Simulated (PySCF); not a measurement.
# CH5GaOS (SMILES [OH][GaH][CH2]S) at SVWN5/6-31G

Aim: the vertical ionisation energy of CH5GaOS at SVWN5/6-31G, from 2 runs. The job is set up through a Python script.

The calculation is run with PySCF 2.14.0.

1 further run of the same task is left out (set aside as unsound or not needed).

## Step 1: Starting point

CH5GaOS: 9 atoms, total charge 0, spin state singlet. As SMILES, `[OH][GaH][CH2]S`. The shape comes from GFN2-xTB, which is rough for such elements, and wasn't checked as a minimum. This is one conformer, not always the lowest.

Bond lengths: O1–Ga2 1.699 Å, Ga2–C3 2.041 Å, C3–S4 1.826 Å, O1–H5 0.951 Å, Ga2–H6 1.563 Å, C3–H7 1.093 Å, C3–H8 1.092 Å, S4–H9 1.341 Å. Some angles: O1–Ga2–C3 117.7°, Ga2–C3–S4 106.2°, O1–Ga2–H6 121.9°, C3–Ga2–H6 120.4°, Ga2–O1–H5 156.9°, Ga2–C3–H7 114.9°, Ga2–C3–H8 111.5°, S4–C3–H7 109.3°, S4–C3–H8 106.7°, C3–S4–H9 97.5°.

## Step 2: The energy at SVWN5/6-31G

The input, job.py:

```python
from pyscf import gto, dft

mol = gto.M(
    atom='''
O      0.474510     2.057118    -3.836087
Ga    -0.373032     1.442636    -0.800318
C      0.507713    -2.025295     0.638293
S     -1.018430    -2.201682     3.727768
H      0.624025     3.016154    -5.348719
H     -1.788645     3.432858     0.859315
H      2.530135    -2.389370     0.854459
H     -0.293550    -3.545523    -0.505105
H     -0.662727     0.213086     4.410394
''',
    verbose=3,
    unit='bohr',
    basis='6-31g',
    max_memory=1860,
)

ks = dft.RKS(mol)
ks.xc = 'svwn'
ks.conv_tol = 1e-10
ks.grids.level = 4
ks.kernel()
if not ks.converged:
    ks = ks.newton().run(ks.mo_coeff, ks.mo_occ)

e_final = ks.e_tot
print('E = %.10f Eh' % e_final)
```

On the command line:

```sh
$ OMP_NUM_THREADS=1 python job.py
```

What it wrote:

```text
converged SCF energy = -2433.64016023758
E = -2433.6401602376 Eh
```

Wall time 9 s (1 thread of Arm Neoverse V1, shared host); peak memory 0.25 GiB.

## Step 3: The doublet cation

The input, start.xyz:

```xyz
9

O      0.251100     1.088580    -2.029970
Ga    -0.197400     0.763410    -0.423510
C      0.268670    -1.071740     0.337770
S     -0.538930    -1.165080     1.972650
H      0.330220     1.596080    -2.830420
H     -0.946510     1.816590     0.454730
H      1.338890    -1.264400     0.452160
H     -0.155340    -1.876210    -0.267290
H     -0.350700     0.112760     2.333880
```

The input, run.py:

```python
from pyscf import gto, dft

system = gto.Mole()
system.atom = 'start.xyz'
system.max_memory = 1860
system.basis = '6-31g'
system.spin = 1
system.verbose = 3
system.charge = 1
system.build()

ks = dft.UKS(system, xc='svwn')
ks.conv_tol = 1e-10
ks.grids.level = 4
ks.kernel()
if not ks.converged:
    ks = ks.newton().run(ks.mo_coeff, ks.mo_occ)

e_tot = ks.e_tot
print(f'total energy: {e_tot:.8f} hartree')
```

On the command line:

```sh
$ OMP_NUM_THREADS=1 python run.py
```

What it wrote:

```text
converged SCF energy = -2433.3248458448  <S^2> = 0.75084234  2S+1 = 2.0008422
total energy: -2433.32484584 hartree
```

Run time: 19 s. Hardware: 1 thread of Arm Neoverse V1, shared host; peak memory 0.25 GiB.

## Step 4: Outcome

At SVWN5/6-31G:

```
                                          quantity           value
                     singlet CH5GaOS: total energy  -2433.64016 Eh
                    singlet CH5GaOS: dipole moment          3.00 D
                      singlet CH5GaOS: HOMO energy        -5.31 eV
                      singlet CH5GaOS: LUMO energy        -1.82 eV
                    singlet CH5GaOS: HOMO–LUMO gap         3.50 eV
                      doublet cation: total energy  -2433.32485 Eh
doublet cation: HOMO energy (highest over α and β)       -12.05 eV
 doublet cation: LUMO energy (lowest over α and β)       -11.64 eV
                              doublet cation: ⟨S²⟩           0.751
vertical ionisation energy (to the doublet cation)        8.580 eV
```

The vertical ionisation energy comes to 8.58 eV (828 kJ/mol). −ε(HOMO) before ionisation, 5.31 eV, is 3.27 eV below this ionisation energy. Mulliken charges (singlet CH5GaOS) run from -0.76 on C3 to +0.56 on Ga2; they depend strongly on the basis.
